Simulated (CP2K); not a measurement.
# CHClFGeN (SMILES N#[C][GeH]([F])[Cl]): GFN2-xTB

Aim: the energy change on altering one bond length of CHClFGeN at GFN2-xTB, from 2 runs. 

The calculation is run with CP2K 2026.2.

11 further runs of the same task are left out: 7 that didn't finish, 4 set aside as unsound or not needed. Runs told in other sessions of the task aren't counted.

### Step 1. The structure to begin with

CHClFGeN: 6 atoms, total charge 0, spin state singlet. As SMILES, `N#[C][GeH]([F])[Cl]`. The coordinates come from a PBE0-D4/def2-TZVP relaxation.

Bond lengths: N1–C2 1.151 Å, C2–Ge3 1.913 Å, Ge3–F4 1.718 Å, Ge3–Cl5 2.113 Å, Ge3–H6 1.520 Å. Angles: N1–C2–Ge3 178.0°, C2–Ge3–F4 105.5°, C2–Ge3–Cl5 108.2°, F4–Ge3–Cl5 107.8°, C2–Ge3–H6 113.0°, F4–Ge3–H6 109.5°, Cl5–Ge3–H6 112.5°.

### Step 2. The energy at GFN2-xTB

The input, molecule.xyz:

```xyz
6

N     -1.036900    -2.307000     0.030700
C     -0.544000    -1.267300     0.040100
Ge     0.237100     0.477900     0.107700
F      1.896000     0.253800    -0.276600
Cl    -0.627600     1.648100    -1.423900
H      0.117300     1.130400     1.475800
```

The input, gas.inp:

```
&global
 project gas
 run_type ENERGY
 print_level MEDIUM
&end global

&force_eval
 method Quickstep
 &dft
  # Quickstep
  &qs
   method XTB
   eps_default 1.0E-10
   &xtb
    gfn_type TBLITE
    &tblite
     method GFN2
    &end tblite
    check_atomic_charges F
   &end xtb
  &end qs
  # isolated system
  &poisson
   periodic NONE
   poisson_solver ANALYTIC
  &end poisson
  &scf
   scf_guess ATOMIC
   eps_scf 1.0E-07
   max_scf 150
   added_mos 8
   &diagonalization
    algorithm STANDARD
   &end diagonalization
   &mixing
    method DIRECT_P_MIXING
    alpha 0.4
   &end mixing
   &smear ON
    method FERMI_DIRAC
    electronic_temperature [K] 300
   &end smear
  &end scf
  &print
   &moments
    periodic F
    reference COM
    max_moment 1
   &end moments
   &mo ON
    energies T
    occupation_numbers T
    ndigits 6
    &each
     qs_scf 0
    &end each
    add_last NUMERIC
   &end mo
   &hirshfeld OFF
   &end hirshfeld
  &end print
 &end dft
 &subsys
  &cell
   abc 18.9 20 18.9
   periodic NONE
  &end cell
  &topology
   coord_file_name molecule.xyz
   coord_file_format XYZ
   &center_coordinates
   &end center_coordinates
  &end topology
 &end subsys
&end force_eval
```

The run is started by

```bash
$ OMP_NUM_THREADS=1 cp2k.psmp gas.inp > gas.out
```

Log:

```text
CP2K| version string:                                       CP2K version 2026.2
 CP2K| Input file name                                                   gas.inp

 GLOBAL| Basis set file name                                           BASIS_SET
 GLOBAL| Potential file name                                           POTENTIAL
 GLOBAL| Coordinate file name                                       molecule.xyz
 GLOBAL| Method name                                                        CP2K
 GLOBAL| Project name                                                        gas
 GLOBAL| Run type                                                         ENERGY
 GLOBAL| FFT library                                                       FFTW3
 GLOBAL| Diagonalization library                                       ScaLAPACK
 GLOBAL| Global print level                                               MEDIUM
 GLOBAL| Total number of message passing processes                             1
 GLOBAL| Number of threads for this process                                    1
 GLOBAL| CPU model name                                                  UNKNOWN

 CELL| Volume [angstrom^3]:                                          7144.200000
 CELL| Vector a [angstrom]:      18.900     0.000     0.000   |a| =    18.900000
 CELL| Vector b [angstrom]:       0.000    20.000     0.000   |b| =    20.000000
 CELL| Vector c [angstrom]:       0.000     0.000    18.900   |c| =    18.900000
 CELL| Angle (b,c), alpha [degree]:                                    90.000000
 CELL| Angle (a,c), beta  [degree]:                                    90.000000
 CELL| Angle (a,b), gamma [degree]:                                    90.000000
 CELL| Numerically orthorhombic:                                             YES
 CELL| Periodicity                                                          NONE

 GENERATE|  Preliminary Number of Bonds generated:                             0
 GENERATE|  Achieved consistency in connectivity generation.

                  #####   #####        #     #   #     #       #
                 #     # #     #      #    ##### #     #   # #####  ####
                 #     # #           #       #   ###   #       #   #    #
                 #     #  #####     #        #   #  #  #   #   #   ######
                 #   # #       #   #         #   #   # #   #   #   #
                 #    #  #     #  #          #   #  #  # # #   #    #   #
                  #### #  #####  #           #   ###   ##  #   #     ###

                                   GFN2-xTB
                                 Version 0.0

 xTB| Parameter file                                             xTB1_parameters
 xTB| Basis expansion STO-NG                                                   6
 xTB| Basis expansion STO-NG for Hydrogen                                      4
 xTB| Repulsive pair potential accuracy                               0.1000E-09
 xTB| Repulsive enhancement factor                                      0.000000
 xTB| Halogen interaction potential                                            T
 xTB| Halogen interaction potential cutoff radius                         20.000
 xTB| Nonbonded interactions                                                   F
 xTB| vdW potential type:                                              DFTD3(BJ)
 xTB| D3 Dispersion: Parameter                                         dftd3.dat
 xTB| Huckel constants ks kp kd                        1.850     2.250     2.000
 xTB| Huckel constants ksp k2sh                                  2.080     2.850
 xTB| Mataga-Nishimoto exponent                                            2.000
 xTB| Repulsion potential exponent                                         1.500
 xTB| Coordination number scaling kcn(s) kcn(p) kc     0.006    -0.003    -0.005
 xTB| Electronegativity scaling                                           -0.007
 xTB| Halogen potential scaling kxr kx2                          1.300     0.440
 xTB| SCC mixer:                                                       AUTO
 xTB| tblite accuracy:                                                 1.000E+00
 xTB| tblite SCC mixer damping:                                            0.400
 xTB| tblite SCC mixer iterations:                                           250
 xTB| tblite SCC mixer memory:                                               250
 xTB| tblite SCC mixer solver:                                         GVD
 xTB| tblite SCC mixer omega0:                                         1.000E-02
 xTB| tblite SCC mixer min weight:                                     1.000E+00
 xTB| tblite SCC mixer max weight:                                     1.000E+05
 xTB| tblite SCC mixer weight factor:                                  1.000E-02

 ATOMIC KIND INFORMATION

  1. Atomic kind: N                                     Number of atoms:       1

     Orbital Basis Set                                                 N _STO-4G

       Number of orbital shell sets:                                           2
       Number of orbital shells:                                               2
       Number of primitive Cartesian functions:                                8
       Number of Cartesian basis functions:                                    4
       Number of spherical basis functions:                                    4
       Norm type:                                                              3

     AE Potential information for                                       Nitrogen
       Gaussian exponent of the core charge distribution:               3.555556
       Electronic configuration (s p d ...):                       2   3   0   0

[... 133 lines left out ...]
 POISSON| Solver                                                        ANALYTIC
 POISSON| Periodicity                                                       NONE

 Extrapolation method: initial_guess

 Number of electrons:                                                         28
 Number of occupied orbitals:                                                 14
 Number of molecular orbitals:                                                31

 Number of orbital functions:                                                 31
 Number of independent orbital functions:                                     31

 SCF WAVEFUNCTION OPTIMIZATION

  Step     Update method      Time    Convergence         Total energy    Change
  ------------------------------------------------------------------------------
     1 TBLite/Diag 0.40E+00    0.0     1.02141727       -12.3609310729 -1.24E+01
     2 TBLite/Diag 0.40E+00    0.0     1.96476842       -13.2971669837 -9.36E-01
     3 TBLite/Diag 0.40E+00    0.0     1.14869342       -16.7534286997 -3.46E+00
     4 TBLite/Diag 0.40E+00    0.0     0.08522641       -16.7827362700 -2.93E-02
     5 TBLite/Diag 0.40E+00    0.0     0.01139113       -16.7771448531  5.59E-03
     6 TBLite/Diag 0.40E+00    0.0     0.01636618       -16.7875300459 -1.04E-02
     7 TBLite/Diag 0.40E+00    0.0     0.10793828       -16.8148486448 -2.73E-02
     8 TBLite/Diag 0.40E+00    0.0     0.02545113       -16.8152554454 -4.07E-04
     9 TBLite/Diag 0.40E+00    0.0     0.01455373       -16.8157146415 -4.59E-04
    10 TBLite/Diag 0.40E+00    0.0     0.00319031       -16.8156300693  8.46E-05
    11 TBLite/Diag 0.40E+00    0.0     0.00568068       -16.8157477012 -1.18E-04
    12 TBLite/Diag 0.40E+00    0.0     0.00121804       -16.8157460354  1.67E-06
    13 TBLite/Diag 0.40E+00    0.0     0.00123921       -16.8157531921 -7.16E-06
    14 TBLite/Diag 0.40E+00    0.0     0.00034277       -16.8157532999 -1.08E-07
    15 TBLite/Diag 0.40E+00    0.0     0.00005266       -16.8157532779  2.20E-08
    16 TBLite/Diag 0.40E+00    0.0     0.00009607       -16.8157533555 -7.76E-08
    17 TBLite/Diag 0.40E+00    0.0     0.00007319       -16.8157533705 -1.50E-08
    18 TBLite/Diag 0.40E+00    0.0     0.00001308       -16.8157533710 -4.24E-10
    19 TBLite/Diag 0.40E+00    0.0     0.00000210       -16.8157533710 -1.96E-11
    20 TBLite/Diag 0.40E+00    0.0     0.00000045       -16.8157533710 -6.71E-13
    21 TBLite/Diag 0.40E+00    0.0     0.00000010       -16.8157533710 -1.42E-14

  *** SCF run converged in    21 steps ***

  Core Hamiltonian energy:                                    -16.95625790780754
  Repulsive potential energy:                                   0.12017445804049
  Electrostatic energy:                                         0.02431608211421
  Self-consistent dispersion energy:                           -0.00398851778791
  Non-self consistent dispersion energy:                        0.00000251446786
  Correction for halogen bonding:                               0.00000000000000
  Electronic entropic energy:                                  -0.00000000000000
  Fermi energy:                                                -0.31461620947438

  Total energy:                                               -16.81575337097289
  Total energy (extrapolated to T->0):                        -16.81575337097289

 MULLIKEN POPULATION ANALYSIS

  # Atom   Element   Kind        Atomic population                    Net charge
       1     N          1                 5.139392                     -0.139392
       2     C          2                 3.919814                      0.080186
       3     Ge         3                 3.682746                      0.317254
       4     F          4                 7.232794                     -0.232794
       5     Cl         5                 7.087639                     -0.087639
       6     H          6                 0.937615                      0.062385
 # Total charge                          28.000000                      0.000000

 TB_DIPOLE| Dipole type                                             non-periodic
 TB_DIPOLE| Ref. Point [Bohr]      17.16946461      20.15218100      17.25079660
 TB_DIPOLE| Moment [a.u.]          -0.38346643       0.45083615       0.59404163
 TB_DIPOLE| Moment [Debye]         -0.97467435       1.14591107       1.50990309
 TB_DIPOLE| Derivative [a.u.]       0.00000000       0.00000000       0.00000000

 MO| EIGENVALUES AND OCCUPATION NUMBERS
 MO|
 MO|  Index      Eigenvalue [a.u.]        Eigenvalue [eV]             Occupation
 MO|      1              -1.079516             -29.375120               2.000000
 MO|      2              -0.828339             -22.540261               2.000000
 MO|      3              -0.686829             -18.689560               2.000000
[... 27 lines of this table left out ...]
 MO|     31               0.983435              26.760627               0.000000
 MO| Sum:                                                              28.000000
 MO| E(Fermi):           -0.314616 a.u.         -8.561142 eV
 MO| Band gap:            0.172130 a.u.          4.683893 eV

 ENERGY| Total FORCE_EVAL ( QS ) energy [hartree]            -16.815753370972889

 MEMORY| Estimated peak process memory [MiB]                                 131

 -------------------------------------------------------------------------------
 ----                             MULTIGRID INFO                            ----
 -------------------------------------------------------------------------------
 total grid count     :          2450              cutoff [a.u.]            1.00

 -------------------------------------------------------------------------------
 -                                                                             -
 -                                T I M I N G                                  -
 -                                                                             -
 -------------------------------------------------------------------------------
 SUBROUTINE                       CALLS  ASD         SELF TIME        TOTAL TIME
                                MAXIMUM       AVERAGE  MAXIMUM  AVERAGE  MAXIMUM
 CP2K                                 1  1.0    0.003    0.003    0.050    0.050
 qs_energies                          1  2.0    0.000    0.000    0.041    0.041
 scf_env_do_scf                       1  3.0    0.000    0.000    0.037    0.037
 scf_env_do_scf_inner_loop           21  4.0    0.004    0.004    0.037    0.037
 qs_scf_new_mos                      21  5.0    0.000    0.000    0.026    0.026
 calculate_dm_sparse                 22  6.0    0.000    0.000    0.014    0.014
 cp_dbcsr_plus_fm_fm_t               22  7.0    0.000    0.000    0.014    0.014
 dbcsr_multiply_generic              22  8.0    0.001    0.001    0.011    0.011
 make_m2s                            44  9.0    0.000    0.000    0.005    0.005
 copy_dbcsr_to_fm                    43  6.4    0.000    0.000    0.005    0.005
 eigensolver                         22  6.0    0.001    0.001    0.005    0.005
 qs_ks_update_qs_env                 21  5.0    0.000    0.000    0.005    0.005
 qs_init_subsys                       1  2.0    0.001    0.001    0.005    0.005
 qs_diis_b_step                      20  6.0    0.000    0.000    0.005    0.005
 rebuild_ks_matrix                   21  6.0    0.000    0.000    0.004    0.004
 -------------------------------------------------------------------------------

 -------------------------------------------------------------------------------
```

Wall time 0.3 s (1 thread of Arm Neoverse V1, shared host).

(Part 1 of 2 ends here.)
